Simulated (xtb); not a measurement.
# C10H15I3V (VCp*I3): a first try and a second

Wanted: a structure relaxation of C10H15I3V (VCp*I3), GFN1-xTB.

The calculation is run with xtb 6.7.1.

5 further runs of the same task are left out: 5 set aside as unsound or not needed.

### 1 The system as given

C10H15I3V has 29 atoms, charge 0, and is taken as a doublet. As SMILES, `C[c]12->[V+]345([I])([I])([I])<-[c]1(C)[c]->3(C)[c-]->4(C)[c]->52C`. All atoms were displaced at random from a relaxed shape. The run starts from this shape.

Some bond lengths: C2–C3 1.374 Å, V1–C4 2.344 Å, C3–C4 1.428 Å, C4–C5 1.516 Å, V1–C6 2.216 Å, C4–C6 1.553 Å, C6–C7 1.390 Å, V1–C8 2.198 Å, C6–C8 1.351 Å, C8–C9 1.547 Å, V1–C10 2.365 Å, C3–C10 1.574 Å, C8–C10 1.394 Å, C10–C11 1.556 Å, V1–I27 2.504 Å, V1–I28 2.545 Å. Some angles: C2–C3–C4 124.6°, C2–C3–C10 127.4°, C4–C3–C10 107.9°, V1–C4–C3 78.8°, V1–C4–C5 123.2°, V1–C4–C6 65.7°, C3–C4–C5 128.3°, C3–C4–C6 106.2°, C5–C4–C6 125.3°, C4–V1–C6 39.7°.

### 2 The input as first written

.CHRG

```
0
```

.UHF

```
1
```

start.xyz

```xyz
29
C10H15I3V
V      0.153500     0.142440    -1.674740
C     -1.466890    -2.175000     0.552170
C     -0.701790    -1.052620     0.343600
C      0.723780    -1.047230     0.262780
C      1.668990    -2.232140     0.260590
C      1.153760     0.445290     0.279680
C      2.414090     1.005770     0.450650
C      0.000070     1.148140     0.273990
C     -0.051460     2.679460     0.484220
C     -1.198580     0.437640     0.243170
C     -2.722000     0.744650     0.313170
H     -1.602020    -2.276660     1.601880
H     -1.071640    -3.052890     0.108220
H     -2.484380    -2.080770     0.082640
H      2.698550    -1.884310    -0.022380
H      1.330350    -2.943660    -0.368830
H      1.585190    -2.610810     1.351540
H      2.700860     1.749960    -0.060380
H      2.650940     1.206720     1.438660
H      3.233380     0.257360     0.210730
H      0.818680     3.103170    -0.184150
H      0.189640     2.856610     1.485920
H     -0.999810     3.114140     0.164640
H     -2.725990     1.789100     0.164990
H     -3.012190     0.458260     1.355980
H     -3.187040     0.128110    -0.321150
I      2.263510    -0.161390    -2.987790
I     -1.200040     1.849780    -2.990050
I     -1.162490    -1.959400    -2.769660
```

The run is started by

```sh
$ xtb start.xyz --opt crude --gfn 1 | tee out.txt
```

Output:

```text
* xtb version 6.7.1
[...]
          :  # basis functions                 110          :
[...]
          :  # electrons                        81          :
[...]
          :  Hamiltonian                  GFN1-xTB          :
[...]
          :  net charge                          0          :
          :  unpaired electrons                  1          :
[...]
   *** convergence criteria satisfied after 27 iterations ***
[...]
   *** GEOMETRY OPTIMIZATION CONVERGED AFTER 6 ITERATIONS ***
[...]
   *** convergence criteria satisfied after 3 iterations ***
[...]
         ::                     SUMMARY                     ::
         :::::::::::::::::::::::::::::::::::::::::::::::::::::
         :: total energy             -42.561971264496 Eh    ::
         :: gradient norm              0.007915476589 Eh/a0 ::
         :: HOMO-LUMO gap              0.074225850866 eV    ::
         ::.................................................::
         :: SCC energy               -43.001896343064 Eh    ::
         :: -> electrostatic           0.036872409169 Eh    ::
         :: repulsion energy           0.465041978892 Eh    ::
         :: dispersion energy         -0.025116900324 Eh    ::
         :: halogen bond corr.         0.000000000000 Eh    ::
         :: add. restraining           0.000000000000 Eh    ::
         :: total charge               0.000000000008 e     ::
         :::::::::::::::::::::::::::::::::::::::::::::::::::::
[...]
        41        0.7570           -0.3505320              -9.5385 (HOMO)
        42        0.1500           -0.3478043              -9.4642 (LUMO)
[...]
     #   Z sym  total        # sym  WBO       # sym  WBO       # sym  WBO
 ---------------------------------------------------------------------------
     1  23 V    5.163 --    28 I    1.194    27 I    1.177    29 I    1.114
                             6 C    0.315     8 C    0.315     4 C    0.303
                            10 C    0.287     3 C    0.285
     2   6 C    3.995 --     3 C    1.019    14 H    0.978    13 H    0.978
                            12 H    0.965
     3   6 C    3.987 --    10 C    1.264     4 C    1.253     2 C    1.019
                             1 V    0.285
     4   6 C    3.980 --     3 C    1.253     6 C    1.250     5 C    1.014
                             1 V    0.303
     5   6 C    3.996 --     4 C    1.014    15 H    0.978    16 H    0.973
                            17 H    0.970
     6   6 C    3.986 --     4 C    1.250     8 C    1.237     7 C    1.015
                             1 V    0.315
[...]
          | TOTAL ENERGY              -42.561971264496 Eh   |
          | GRADIENT NORM               0.007915476589 Eh/α |
          | HOMO-LUMO GAP               0.074225850866 eV   |
           -------------------------------------------------
[...]
```

Standard error:

```text
normal termination of xtb
```

It also wrote xtbopt.xyz:

```text
29
 energy: -42.561971264496 gnorm: 0.007915476589 xtb: 6.7.1
V            0.03124537209687        0.04255732468026       -1.75419444051349
C           -1.51858961916680       -2.21629744458289        0.50370124501708
C           -0.67926268688135       -0.99820472347824        0.24792611827497
C            0.73709742761507       -0.95928476340039        0.20828041521435
C            1.63280190547921       -2.15765556205841        0.31896441725760
C            1.13535995096391        0.40076881099088        0.21398530384872
C            2.52135509347292        0.92142207799632        0.47371024635906
C           -0.03850858871382        1.20321939064442        0.22217807946280
C           -0.04703817125673        2.68342966882884        0.46768915065980
C           -1.15841671647618        0.33371112535331        0.23912555700949
C           -2.60124855886673        0.72135778830639        0.38217015407837
H           -1.63510367483050       -2.35639951524881        1.58147447920864
H           -1.05226207739736       -3.10921931858923        0.08874782935782
H           -2.50961561724304       -2.10770901840805        0.06199271197318
H            2.66022766375161       -1.90270303531260        0.05707958866852
H            1.29395154316187       -2.95306753641506       -0.34937762556339
H            1.62106462331474       -2.54089313196598        1.34124538922783
H            2.72143564383588        1.83760331692279       -0.09060683657560
H            2.62696199600251        1.15533292684980        1.53689360893294
H            3.27659712168005        0.18136035464576        0.20558281329061
H            0.74273707909488        3.18182676405849       -0.09855610982874
H            0.12975194529335        2.87552797972864        1.53016816940308
H           -1.00112265461624        3.13048256468714        0.19130635258896
H           -2.74553593281956        1.78059935835419        0.17605397169111
H           -2.94269834858082        0.50988720907345        1.39725573568651
H           -3.22469696101926        0.15219175187972       -0.31308071795872
I            2.38303859048542       -0.12528764728661       -2.94106054747740
I           -1.22509102780067        2.03879124567511       -2.90699684869192
I           -1.13546532057930       -2.08362796192975       -2.94156821060196
```

It took 0.88 s on 1 thread of Intel Xeon at 2.70GHz, shared host.

### 3 Reading the log

The program ended normally, but the settings are unsound, so its numbers aren't properties of the molecule.

In place of `xtb start.xyz --opt crude --gfn 1 | tee out.txt` the sound input has `xtb --opt lax --input xcontrol --gfn 1 -- mol.xyz > out.txt`. These settings are changed for another try; the log doesn't prove which change is needed.

### 4 Try two

xcontrol

```
$chrg 0
$spin 1
$end
```

mol.xyz

```xyz
29
C10H15I3V
V      0.153500     0.142440    -1.674740
C     -1.466890    -2.175000     0.552170
C     -0.701790    -1.052620     0.343600
C      0.723780    -1.047230     0.262780
C      1.668990    -2.232140     0.260590
C      1.153760     0.445290     0.279680
C      2.414090     1.005770     0.450650
C      0.000070     1.148140     0.273990
C     -0.051460     2.679460     0.484220
C     -1.198580     0.437640     0.243170
C     -2.722000     0.744650     0.313170
H     -1.602020    -2.276660     1.601880
H     -1.071640    -3.052890     0.108220
H     -2.484380    -2.080770     0.082640
H      2.698550    -1.884310    -0.022380
H      1.330350    -2.943660    -0.368830
H      1.585190    -2.610810     1.351540
H      2.700860     1.749960    -0.060380
H      2.650940     1.206720     1.438660
H      3.233380     0.257360     0.210730
H      0.818680     3.103170    -0.184150
H      0.189640     2.856610     1.485920
H     -0.999810     3.114140     0.164640
H     -2.725990     1.789100     0.164990
H     -3.012190     0.458260     1.355980
H     -3.187040     0.128110    -0.321150
I      2.263510    -0.161390    -2.987790
I     -1.200040     1.849780    -2.990050
I     -1.162490    -1.959400    -2.769660
```

The run is started by

```sh
$ xtb --opt lax --input xcontrol --gfn 1 -- mol.xyz > out.txt
```

Output, cut to the lines that bear on the results:

```text
* xtb version 6.7.1
[...]
          :  # basis functions                 110          :
[...]
          :  # electrons                        81          :
[...]
          :  Hamiltonian                  GFN1-xTB          :
[...]
          :  net charge                          0          :
          :  unpaired electrons                  1          :
[...]
   *** convergence criteria satisfied after 27 iterations ***
[...]
   *** GEOMETRY OPTIMIZATION CONVERGED AFTER 22 ITERATIONS ***
[...]
   *** convergence criteria satisfied after 3 iterations ***
[...]
         ::                     SUMMARY                     ::
         :::::::::::::::::::::::::::::::::::::::::::::::::::::
         :: total energy             -42.563640939730 Eh    ::
         :: gradient norm              0.000837626808 Eh/a0 ::
         :: HOMO-LUMO gap              0.041545731840 eV    ::
         ::.................................................::
         :: SCC energy               -43.005401311945 Eh    ::
         :: -> electrostatic           0.036301525557 Eh    ::
         :: repulsion energy           0.466768611385 Eh    ::
         :: dispersion energy         -0.025008239170 Eh    ::
         :: halogen bond corr.         0.000000000000 Eh    ::
         :: add. restraining           0.000000000000 Eh    ::
         :: total charge               0.000000000132 e     ::
         :::::::::::::::::::::::::::::::::::::::::::::::::::::
[...]
        41        0.6257           -0.3506721              -9.5423 (HOMO)
        42        0.2510           -0.3491453              -9.5007 (LUMO)
[...]
          | TOTAL ENERGY              -42.563640939730 Eh   |
          | GRADIENT NORM               0.000837626808 Eh/α |
          | HOMO-LUMO GAP               0.041545731840 eV   |
           -------------------------------------------------
[...]
```

Standard error:

```text
normal termination of xtb
```

It also wrote xtbopt.xyz:

```text
29
 energy: -42.563640939730 gnorm: 0.000837626808 xtb: 6.7.1
V           -0.01291991576780       -0.01380909729837       -1.79008676955925
C           -1.51133777987661       -2.24038726217388        0.42037924067659
C           -0.68005100695545       -1.01307690527561        0.18907157478549
C            0.73704237421307       -0.96800911956866        0.18381502494689
C            1.65813051140252       -2.14337295680844        0.33153830715755
C            1.13463373510573        0.39383212293461        0.25626565380739
C            2.52969282120543        0.87483771650176        0.52309459654797
C           -0.02907300053510        1.18882508198859        0.25700417428171
C           -0.09130302930546        2.66575391335470        0.50751995012744
C           -1.15448917694786        0.32088465573772        0.20147291530773
C           -2.57977181001782        0.75044591871183        0.38745276982877
H           -1.59057083296159       -2.41992649294599        1.49561206334514
H           -1.05935230996346       -3.11726928471659       -0.04287458490170
H           -2.51645735776296       -2.12083423529076        0.01650329212263
H            2.59077438729227       -1.97898933775766       -0.21071627266547
H            1.19521512925071       -3.05708019357172       -0.04184909184821
H            1.89969170879153       -2.28826005055050        1.38705170754146
H            2.67906974557598        1.88755772029630        0.14798715666914
H            2.71062574659515        0.87614190525523        1.60080250001683
H            3.26503061904538        0.22260079338012        0.05120177413097
H            0.84051087674282        3.15499698411122        0.22376750003083
H           -0.26583869345233        2.84731366987084        1.57072506930441
H           -0.90694153104142        3.12162709739014       -0.05661371988050
H           -2.77562826993180        1.68386965749321       -0.14369032132571
H           -2.77625095377371        0.91364801626989        1.45010333193067
H           -3.27313233384373       -0.00797263089511        0.02297146197904
I            2.38463227180562        0.08303494020749       -2.92820922504799
I           -1.27635579687526        2.06330488022126       -2.88531789612230
I           -1.12660612801403       -2.03996750687298       -3.07489218318729
```

Run time: 3.1 s. Hardware: 1 thread of Intel Xeon at 2.70GHz, shared host.

The path in brief:

| step | energy from the first frame kept (eV) |
| --- | --- |
| 0 | 0.0000 |
| 1 | -2.3972 |
| 2 | -2.9793 |
| 3 | -3.0437 |
| 4 | -3.0646 |
| 5 | -3.0745 |
| 6 | -3.0830 |
| 7 | -3.0887 |
| 8 | -3.0922 |
| 9 | -3.0956 |
| 10 | -3.0986 |
| 11 | -3.1014 |
| 12 | -3.1044 |
| 13 | -3.1079 |
| 14 | -3.1113 |
| 15 | -3.1119 |
| 16 | -3.1150 |
| 17 | -3.1165 |
| 18 | -3.1174 |
| 19 | -3.1187 |
| 20 | -3.1195 |
| 21 | -3.1200 |

After the run. Some bond lengths: V1–C3 2.315 Å, C2–C3 1.500 Å, V1–C4 2.317 Å, C3–C4 1.418 Å, C4–C5 1.501 Å, V1–C6 2.381 Å, C4–C6 1.421 Å, C6–C7 1.500 Å, V1–C8 2.374 Å, C6–C8 1.409 Å, C8–C9 1.499 Å, V1–C10 2.320 Å, C3–C10 1.416 Å, C8–C10 1.422 Å, C10–C11 1.500 Å, V1–I27 2.656 Å. Some angles: V1–C3–C2 130.1°, V1–C3–C4 72.2°, V1–C3–C10 72.4°, C2–C3–C4 125.5°, C2–C3–C10 125.7°, C4–C3–C10 107.8°, C3–V1–C4 35.6°, C3–V1–C6 58.5°, C3–V1–C8 58.6°, C3–V1–C10 35.6°.

### 5 Results

Level: GFN1-xTB.

| quantity | value |
| --- | --- |
| total energy at the end | -42.56364 Eh |
| dipole moment | 6.38 D |
| HOMO energy (partly filled) | -9.54 eV |
| LUMO energy | -9.50 eV |
| dispersion energy | -65.66 kJ/mol |

In words: The first attempt's energy was +0.045 eV off this one. The optimisation took 22 steps and changed the energy by -3.120 eV.
